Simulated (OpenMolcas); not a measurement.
**A workflow on CH4ClFOSi (SMILES C[Si](O)(F)Cl)**

Wanted: a single-point energy (HF/ANO-R0), then the energy (CASSCF(2,2)/ANO-R1), then an energy scan (CASPT2(2,2)/ANO-R1), then an energy scan (SC-NEVPT2(2,2)/ANO-R1), then the energy along one coordinate (MC-PDFT[tPBE](2,2)/ANO-R1) of CH4ClFOSi. 

The results are computed with OpenMolcas 26.06.

### Step 1. The structure to begin with

CH4ClFOSi has 9 atoms, charge 0, and is taken as a singlet. SMILES: `C[Si](O)(F)Cl`. Geometry: relaxed at PBE0-D4/def2-TZVP. This is one conformer, not always the lowest.

Bond lengths: C1–Si2 1.834 Å, Si2–O3 1.623 Å, Si2–F4 1.591 Å, Si2–Cl5 2.049 Å, C1–H6 1.091 Å, C1–H7 1.091 Å, C1–H8 1.092 Å, O3–H9 0.958 Å. Some angles: C1–Si2–O3 109.4°, C1–Si2–F4 110.3°, C1–Si2–Cl5 112.0°, O3–Si2–F4 109.9°, O3–Si2–Cl5 110.0°, F4–Si2–Cl5 105.2°, Si2–C1–H6 110.4°, Si2–C1–H7 110.5°, Si2–C1–H8 110.0°, Si2–O3–H9 119.2°.

### Step 2. The energy at HF/ANO-R0 (sfX2C) (run 1)

File input.xyz:

```xyz
9

C     -1.142400    -0.178600     0.512200
Si     0.561300     0.218400    -0.038000
O      1.048100    -0.886600    -1.122500
F      1.553300     0.230300     1.206200
Cl     0.689400     2.097500    -0.845100
H     -1.833600    -0.141900    -0.331500
H     -1.476300     0.534700     1.267700
H     -1.171800    -1.182300     0.942400
H      1.860700    -0.738000    -1.608600
```

File step1.input:

```
>>> EXPORT MOLCAS_PRINT=2
&GATEWAY
Coord=input.xyz
Basis=ANO-R0
Group=NoSym
&SEWARD
&SCF
PrOrbitals=0
&LOCALISATION
Occupied
Freeze
Pipek-Mezey
&LOCALISATION
FileOrb=$Project.LocOrb
Virtual
Pipek-Mezey
```

On the command line:

```
$ export MOLCAS_MEM=1860
$ pymolcas step1.input > step1.log
```

The program printed (excerpt; [...] marks lines left out):

```text
--- Start Module: gateway ---
[...]
--- Stop Module: gateway /rc=_RC_ALL_IS_WELL_ ---
[...]
      Basis functions           37
[...]
       Convergence after  11 Iterations
[...]
::    Total SCF energy                               -964.5208711401
[...]
      Total spin, S                                     0.0000000000
[...]
      Total electronic charge=   58.000000
      Total            charge=   -0.000000
[...]
      Dipole Moment (debye):
      Origin of the operator (angstrom)=    0.6119    0.5788   -0.1688
                   X=  6.2765E-01               Y= -1.1905E+00               Z= -4.4509E-01           Total=  1.4175E+00
      Quadrupole Moment (debye*angstrom):
[...]
--- Start Module: localisation ---
[...]
--- Stop Module: localisation /rc=_RC_ALL_IS_WELL_ ---
--- Start Module: localisation ---
[...]
--- Stop Module: localisation /rc=_RC_ALL_IS_WELL_ ---
[...]
```

It took 2.3 s on 1 thread of AMD EPYC 9R45 (Zen 5), shared host; peak memory 0.38 GiB.

### Step 3. A single-point energy at CASSCF(2,2)/ANO-R1 (sfX2C, RICD fitting) (run 2)

input.xyz is that of step 2.

File step2.input:

```
>>> EXPORT MOLCAS_PRINT=2

&GATEWAY
 Coord
 input.xyz
 Basis
 ANO-R0
 Group
 NoSym

&SEWARD

&RASSCF
 FileOrb
 $CurrDir/step1.LocOrb
 Alter
 2
 1 18 29
 1 30 31
 Spin
 1
 Nactel
 2 0 0
 Inactive
 28
 Ras2
 2
 OrbListing
 Nothing
>>> COPY $Project.RunFile RUNFIL1
>>> COPY $Project.RasOrb INPORB

&GATEWAY
 Coord
 input.xyz
 Basis
 ANO-R1
 Group
 NoSym
 RICD

&SEWARD
>>> COPY $Project.RunFile RUNFIL2

&EXPBAS

&RASSCF
 FileOrb
 $Project.ExpOrb
 Spin
 1
 Nactel
 2 0 0
 Inactive
 28
 Ras2
 2
 OrbListing
 Nothing
```

On the command line:

```
$ export MOLCAS_MEM=1860
$ pymolcas step2.input > step2.log
```

The program printed (excerpt; [...] marks lines left out):

```text
--- Start Module: gateway ---
[...]
      Basis functions           37
[...]
      Number of active orbitals                  2
[...]
      Spin quantum number                      0.0
[...]
      Active orbitals                            2
[...]
      Number of CSFs                             3
[...]
      Number of root(s) required                 1
[...]
      Convergence after 15 iterations
[...]
      printout of CI-coefficients larger than  0.05 for root  1
      energy=    -964.536975
      conf/sym  11     Coeff  Weight
             1  20   0.99432 0.98867
             3  02  -0.10643 0.01133
      Natural orbitals and occupation numbers for root  1
      sym 1:   1.977347   0.022653
      ************************************************************************************************************************
      *                                                    Final results                                                     *
[...]
::    RASSCF root number  1 Total energy:   -964.53697507
[...]
      Basis functions           98
[...]
      Convergence after 17 iterations
[...]
::    RASSCF root number  1 Total energy:   -965.41357413
[...]
      Total electronic charge=   58.000000
      Total            charge=   -0.000000
[...]
```

It took 8.4 s on 1 thread of AMD EPYC 9R45 (Zen 5), shared host; peak memory 0.38 GiB.

### Step 4. The energy along one coordinate at CASPT2(2,2)/ANO-R1 (sfX2C, RICD fitting, ipea shift 0.25 Eh, pt2 variant SS) (run 3)

File step3.inp:

```
* CH4ClFOSi CASPT2
>>> EXPORT MOLCAS_PRINT=2
>>> COPY $CurrDir/step2.RasOrb $Project.RasOrb
>>> ForEach K in (1, 2, 3, 4, 5, 6, 7, 8, 9)

&GATEWAY
 Coord=$CurrDir/point$K.xyz
 Basis=ANO-R1
 Group=NoSym
 RICD

&SEWARD

&RASSCF
 FileOrb=$Project.RasOrb
 Spin=1
 Nactel=2 0 0
 Inactive=28
 Ras2=2
 OrbListing=Nothing

&CASPT2
 Imaginary=0.2
 Frozen=13
>>> EndDo
```

On the command line:

```
$ export MOLCAS_MEM=1860
$ pymolcas step3.inp > step3.log
```

The program printed:

```text
--- Start Module: gateway ---

                                              &GATEWAY

                       available to each process: 1.9 GB of memory, 1 thread

++    Symmetry information:
      ---------------------

                    Character Table for C1

                             E
                    a        1  x, y, xy, Rz, z, xz, Ry, yz, Rx, I
--

++    Basis set information:
      ----------------------

      Basis set label: C.ANO-R...3S2P1D.

      Electronic valence basis set:
      ------------------
      Associated Effective Charge   6.000000 au
      Associated Actual Charge      6.000000 au
      Nuclear Model: Finite nucleus - Gaussian distribution
        Gaussian exponent, Xi/bohr**(-2):  6.80775E+08

      Shell  nPrim  nBasis  Cartesian Spherical Contaminant
         s      12       3        X
         p       7       2        X
         d       3       1                 X

      Basis set label: SI.ANO-R...4S3P1D.

      Electronic valence basis set:
      ------------------
      Associated Effective Charge  14.000000 au
      Associated Actual Charge     14.000000 au
      Nuclear Model: Finite nucleus - Gaussian distribution
        Gaussian exponent, Xi/bohr**(-2):  4.34677E+08

      Shell  nPrim  nBasis  Cartesian Spherical Contaminant
         s      16       4        X
         p      11       3        X
         d       7       1                 X

      Basis set label: O.ANO-R...3S2P1D.

      Electronic valence basis set:
      ------------------
      Associated Effective Charge   8.000000 au
      Associated Actual Charge      8.000000 au
      Nuclear Model: Finite nucleus - Gaussian distribution
        Gaussian exponent, Xi/bohr**(-2):  5.86314E+08

      Shell  nPrim  nBasis  Cartesian Spherical Contaminant
         s      13       3        X
         p       8       2        X
         d       4       1                 X

      Basis set label: F.ANO-R...3S2P1D.

      Electronic valence basis set:
      ------------------
      Associated Effective Charge   9.000000 au
      Associated Actual Charge      9.000000 au
      Nuclear Model: Finite nucleus - Gaussian distribution
        Gaussian exponent, Xi/bohr**(-2):  5.35469E+08

      Shell  nPrim  nBasis  Cartesian Spherical Contaminant
         s      13       3        X
         p       8       2        X
         d       4       1                 X

      Basis set label: CL.ANO-R...4S3P1D.

      Electronic valence basis set:
      ------------------
      Associated Effective Charge  17.000000 au
      Associated Actual Charge     17.000000 au
      Nuclear Model: Finite nucleus - Gaussian distribution
        Gaussian exponent, Xi/bohr**(-2):  3.84638E+08

      Shell  nPrim  nBasis  Cartesian Spherical Contaminant
         s      17       4        X
         p      11       3        X
         d       7       1                 X

      Basis set label: H.ANO-R...2S1P.

      Electronic valence basis set:
      ------------------
      Associated Effective Charge   1.000000 au
      Associated Actual Charge      1.000000 au
      Nuclear Model: Finite nucleus - Gaussian distribution
        Gaussian exponent, Xi/bohr**(-2):  2.12482E+09

      Shell  nPrim  nBasis  Cartesian Spherical Contaminant
         s       7       2        X
         p       4       1        X
--

++    Molecular structure info:
      -------------------------

                    ************************************************
                    **** Cartesian Coordinates / bohr, angstrom ****
                    ************************************************

     Center  Label                x              y              z                     x              y              z
        1      C1              -2.005846      -0.309530       0.876406             -1.061448      -0.163796       0.463774
        2      SI2              1.213680       0.440692      -0.163321              0.642252       0.233204      -0.086426
        3      O3               2.133599      -1.647456      -2.212729              1.129052      -0.871796      -1.170926
[... 5 lines of this table left out ...]
        9      H9               3.516213      -1.394618      -3.039813              1.860700      -0.738000      -1.608600

                    ***************************************
                    *    InterNuclear Distances / bohr    *
                    ***************************************

               1 C1            2 SI2           3 O3            4 F4            5 CL5           6 H6
    1 C1       0.000000
    2 SI2      3.465431        0.000000
    3 O3       5.335523        3.067032        0.000000
    4 F4       5.316695        3.007123        4.973081        0.000000
[... 4 lines of this table left out ...]
    9 H9       6.856189        4.116336        1.630833        5.564464        5.923145        7.304012

               7 H7            8 H8            9 H9
    7 H7       0.000000
    8 H8       3.352136        0.000000
    9 H9       8.505108        7.357561        0.000000

                    *******************************************
                    *    InterNuclear Distances / angstrom    *
                    *******************************************

               1 C1            2 SI2           3 O3            4 F4            5 CL5           6 H6
    1 C1       0.000000
    2 SI2      1.833827        0.000000
    3 O3       2.823437        1.623003        0.000000
    4 F4       2.813474        1.591301        2.631641        0.000000
[... 4 lines of this table left out ...]
    9 H9       3.628139        2.178271        0.863000        2.944588        3.134393        3.865117

[... 150 lines left out ...]
      Convergence after 13 iterations
[... 12 lines left out ...]
      conf/sym  11     Coeff  Weight
[... 14 lines left out ...]
      RASSCF energy for state  1                   -965.40130512
[... 42 lines left out ...]
      Dipole Moment (debye):
[... 113 lines left out ...]
      Imaginary shift                            0.20
[... 49 lines left out ...]
      Total energy:            -966.1394053393
[... 316 lines left out ...]
                                         RASSCF iterations: Energy and convergence statistics
[... 21 lines left out ...]
      energy=    -965.413572
[... 11 lines left out ...]
++    Final optimization conditions:
[... 17 lines left out ...]
      Von Neumann Entropy (Root   1) =  0.07141
[... 100 lines left out ...]
 ###    WARNING: User changed nr of frozen orbitals.                         ###
[... 89 lines left out ...]
      Reference energy:        -965.4135716148
[... 251 lines left out ...]
      Nuclear repulsion energy =  313.45442612
[... 89 lines left out ...]
      printout of CI-coefficients larger than  0.05 for root  1
[... 9 lines left out ...]
      *                                                    Final results                                                     *
[... 19 lines left out ...]
::    RASSCF root number  1 Total energy:   -965.40644099
[... 89 lines left out ...]
      Spin density orbitals for root   1 are written to the SPDORB.1 file
[... 99 lines left out ...]
  FINAL CASPT2 RESULT:
[... 27 lines left out ...]
::    CASPT2 Root  1     Total energy:   -966.14500072
[... 312 lines left out ...]
      Note: transformation to natural orbitals
[... 8 lines left out ...]
      Natural orbitals and occupation numbers for root  1
[... 20 lines left out ...]
      Final state energy(ies):
[... 91 lines left out ...]
      Natural orbitals for root   1 are written to the RASORB.1 file
[... 72 lines left out ...]
 Compute H0 matrices for state    1
[... 35 lines left out ...]
      Reference weight:           0.81581
[... 325 lines left out ...]
      Convergence after 13 iterations
[... 12 lines left out ...]
      conf/sym  11     Coeff  Weight
[... 14 lines left out ...]
      RASSCF energy for state  1                   -965.33614193
[... 42 lines left out ...]
      Dipole Moment (debye):
[... 113 lines left out ...]
      Imaginary shift                            0.20
[... 50 lines left out ...]
      Total energy:            -966.0713703076
[... 316 lines left out ...]
                                         RASSCF iterations: Energy and convergence statistics
[... 21 lines left out ...]
      energy=    -965.290601
[... 11 lines left out ...]
++    Final optimization conditions:
[... 17 lines left out ...]
      Von Neumann Entropy (Root   1) =  0.42640
[... 100 lines left out ...]
 ###    WARNING: User changed nr of frozen orbitals.                         ###
[... 87 lines left out ...]
      Reference energy:        -965.2906014071
[... 251 lines left out ...]
      Nuclear repulsion energy =  310.14440900
[... 89 lines left out ...]
      printout of CI-coefficients larger than  0.05 for root  1
[... 9 lines left out ...]
      *                                                    Final results                                                     *
[... 19 lines left out ...]
::    RASSCF root number  1 Total energy:   -965.25685103
[... 89 lines left out ...]
      Spin density orbitals for root   1 are written to the SPDORB.1 file
[... 97 lines left out ...]
  FINAL CASPT2 RESULT:
[... 28 lines left out ...]
::    CASPT2 Root  1     Total energy:   -965.97901456
[... 312 lines left out ...]
      Note: transformation to natural orbitals
[... 8 lines left out ...]
      Natural orbitals and occupation numbers for root  1
[... 20 lines left out ...]
      Final state energy(ies):
[... 91 lines left out ...]
      Natural orbitals for root   1 are written to the RASORB.1 file
[... 72 lines left out ...]
 Compute H0 matrices for state    1
[... 32 lines left out ...]
      Reference weight:           0.81922
[... 327 lines left out ...]
      Convergence after 17 iterations
[... 12 lines left out ...]
      conf/sym  11     Coeff  Weight
[... 14 lines left out ...]
      RASSCF energy for state  1                   -965.23383122
[... 42 lines left out ...]
      Dipole Moment (debye):
[... 40 lines left out ...]
      NBO located      1.000 non-bonded electrons on atom SI2
      NBO located      0.998 non-bonded electrons on atom SI2
      NBO located      0.998 non-bonded electrons on atom SI2
      NBO located      0.999 non-bonded electrons on atom O3
      NBO located      1.000 non-bonded electrons on atom F4
      NBO located      1.000 non-bonded electrons on atom F4
      NBO located      0.996 non-bonded electrons on atom CL5
      NBO located      0.998 non-bonded electrons on atom CL5
      NBO located      1.000 non-bonded electrons on atom CL5
      NBO located      1.000 non-bonded electrons on atom CL5
      NBO located      1.000 non-bonded electrons on atom CL5
      NBO located      1.000 non-bonded electrons on atom CL5
      The remaining   16.650 electrons are to be considered as diffuse
--

--

      Average orbitals are written to the RASORB file
      Natural orbitals for root   1 are written to the RASORB.1 file
      Spin density orbitals for root   1 are written to the SPDORB.1 file

--- Stop Module: rasscf /rc=_RC_ALL_IS_WELL_ ---
--- Module rasscf spent 2 seconds ---

--- Start Module: caspt2 ---

                                              &CASPT2

                       available to each process: 1.9 GB of memory, 1 thread

 ###############################################################################
 ###    WARNING: User changed nr of frozen orbitals.                         ###
 ###############################################################################

++    Wave function specifications:
      -----------------------------

      Number of closed shell electrons          30
      Number of electrons in active shells       2
      Max number of holes in RAS1 space          0
      Max number of electrons in RAS3 space      0
      Number of inactive orbitals               15
      Number of active orbitals                  2
      Number of secondary orbitals              68
      Spin quantum number                      0.0
      State symmetry                             1
      Number of CSFs                             3
      Number of CASSCF root(s) available         1
      CASPT2 state passed to geometry opt.       1
      A file JOBMIX will be created
      This is a CASSCF or RASSCF reference function
--

++    Orbital specifications:
      -----------------------

      Symmetry species                           1
                                                 a
      Frozen orbitals                           13
      Inactive orbitals                         15
      Active orbitals                            2
      Secondary orbitals                        68
      Deleted orbitals                           0
      Number of basis functions                 98
--

++    CASPT2 specifications:
      ----------------------

      Type of calculation                        SS-CASPT2
      Fock operator                              state-specific
      IPEA shift                                 0.25
      Real shift                                 0.00
      Imaginary shift                            0.20
      The input orbitals will be transformed to quasi-canonical
--

--------------------------------------------------------------------------------
 Estimated memory requirements:
  POLY3 :                   250070
  RHS:                      841940
  SIGMA :                   813040
  PRPCTL:                        0
 Available workspace:    232484308

++ CASPT2 computation for group   1

********************************************************************************
 Multi-State initialization phase begins for group   1
--------------------------------------------------------------------------------
********************************************************************************
 Compute H0 matrices for state    1
--------------------------------------------------------------------------------
--------------------------------------------------------------------------------
 H0 matrices have been computed.

********************************************************************************
  CASPT2 EQUATION SOLUTION
--------------------------------------------------------------------------------

  Total nr of CASPT2 parameters:
   Before reduction:      708635
   After  reduction:      696742

 Variance of |WF0>:       2.8030118136

 The contributions to the second order correlation energy in atomic units.
-----------------------------------------------------------------------------------------------------------------------------
  IT.      VJTU        VJTI        ATVX        AIVX        VJAI        BVAT        BJAT        BJAI        TOTAL       RNORM
-----------------------------------------------------------------------------------------------------------------------------
   1     0.000000   -0.000039    0.000000   -0.008922   -0.013138   -0.000112   -0.043936   -0.642252   -0.708399    0.001467
   2     0.000000   -0.000039    0.000000   -0.008953   -0.013145   -0.000112   -0.043998   -0.642270   -0.708517    0.000220
   3     0.000000   -0.000039    0.000000   -0.008955   -0.013145   -0.000112   -0.044001   -0.642270   -0.708522    0.000047
   4     0.000000   -0.000039    0.000000   -0.008955   -0.013145   -0.000112   -0.043999   -0.642269   -0.708518    0.000004
-----------------------------------------------------------------------------------------------------------------------------

  FINAL CASPT2 RESULT:

      Reference energy:        -965.2338312249
      E2 (Non-variational):      -0.7085180425
      Shift correction:          -0.0032299991
      E2 (Variational):          -0.7117480416
      Total energy:            -965.9455792665
      Residual norm:              0.0000004523
      Reference weight:           0.82043

      Contributions to the CASPT2 correlation energy
      Active & Virtual Only:         -0.0001117824
      One Inactive Excited:          -0.0529531384
      Two Inactive Excited:          -0.6554531217

++ Denominators, etc.
--------------------------------------------------------------------------------------------------------------
 Report on small energy denominators, large coefficients, and large energy contributions.
CASE  SYMM ACTIVE-MIX  NON-ACTIVE INDICES          DENOMINATOR     RHS VALUE       COEFFICIENT     CONTRIBUTION
VJTU     1  Mu1.0001  In1.027                       0.28749890     -0.00000001      0.00086533     -0.00000000
VJTU     1  Mu1.0001  In1.028                       0.28097525     -0.00000004      0.00079662     -0.00000000
BJAIP    1  Se1.049 In1.027 Se1.049 In1.027         2.41866570      0.06652410     -0.02731945     -0.00181740
BJAIM    1  Se1.048 In1.027 Se1.048 In1.028         2.40316223      0.07799401     -0.03223270     -0.00251396
BJAIM    1  Se1.049 In1.027 Se1.049 In1.028         2.41462208     -0.07966161      0.03276664     -0.00261024
--

   (Skipping property calculation,
    use PROP keyword to activate)
--

  Total CASPT2 energies:
::    CASPT2 Root  1     Total energy:   -965.94557927

  A NEW JOBIPH FILE NAMED 'JOBMIX' IS PREPARED.
********************************************************************************
--- Stop Module: caspt2 /rc=_RC_ALL_IS_WELL_ ---

>>> END FOREACH

.##################.
.# Happy landing! #.
.##################.

    Timing: Wall=55.28 User=51.40 System=3.05
```

Wall time 56 s (1 thread of AMD EPYC 9R45 (Zen 5), shared host); peak memory 0.091 GiB.

The scan, from its lowest point:

| H9–O3 (Å) | energy (kJ/mol) |
| --- | --- |
| 0.863 | 33.4 |
| 0.958 | 0.0 |
| 1.054 | 18.7 |
| 1.198 | 91.9 |
| 1.390 | 212.1 |
| 1.629 | 345.4 |
| 1.917 | 454.5 |
| 2.300 | 519.8 |
| 2.875 | 542.3 |

(Part 1 of 3 ends here.)
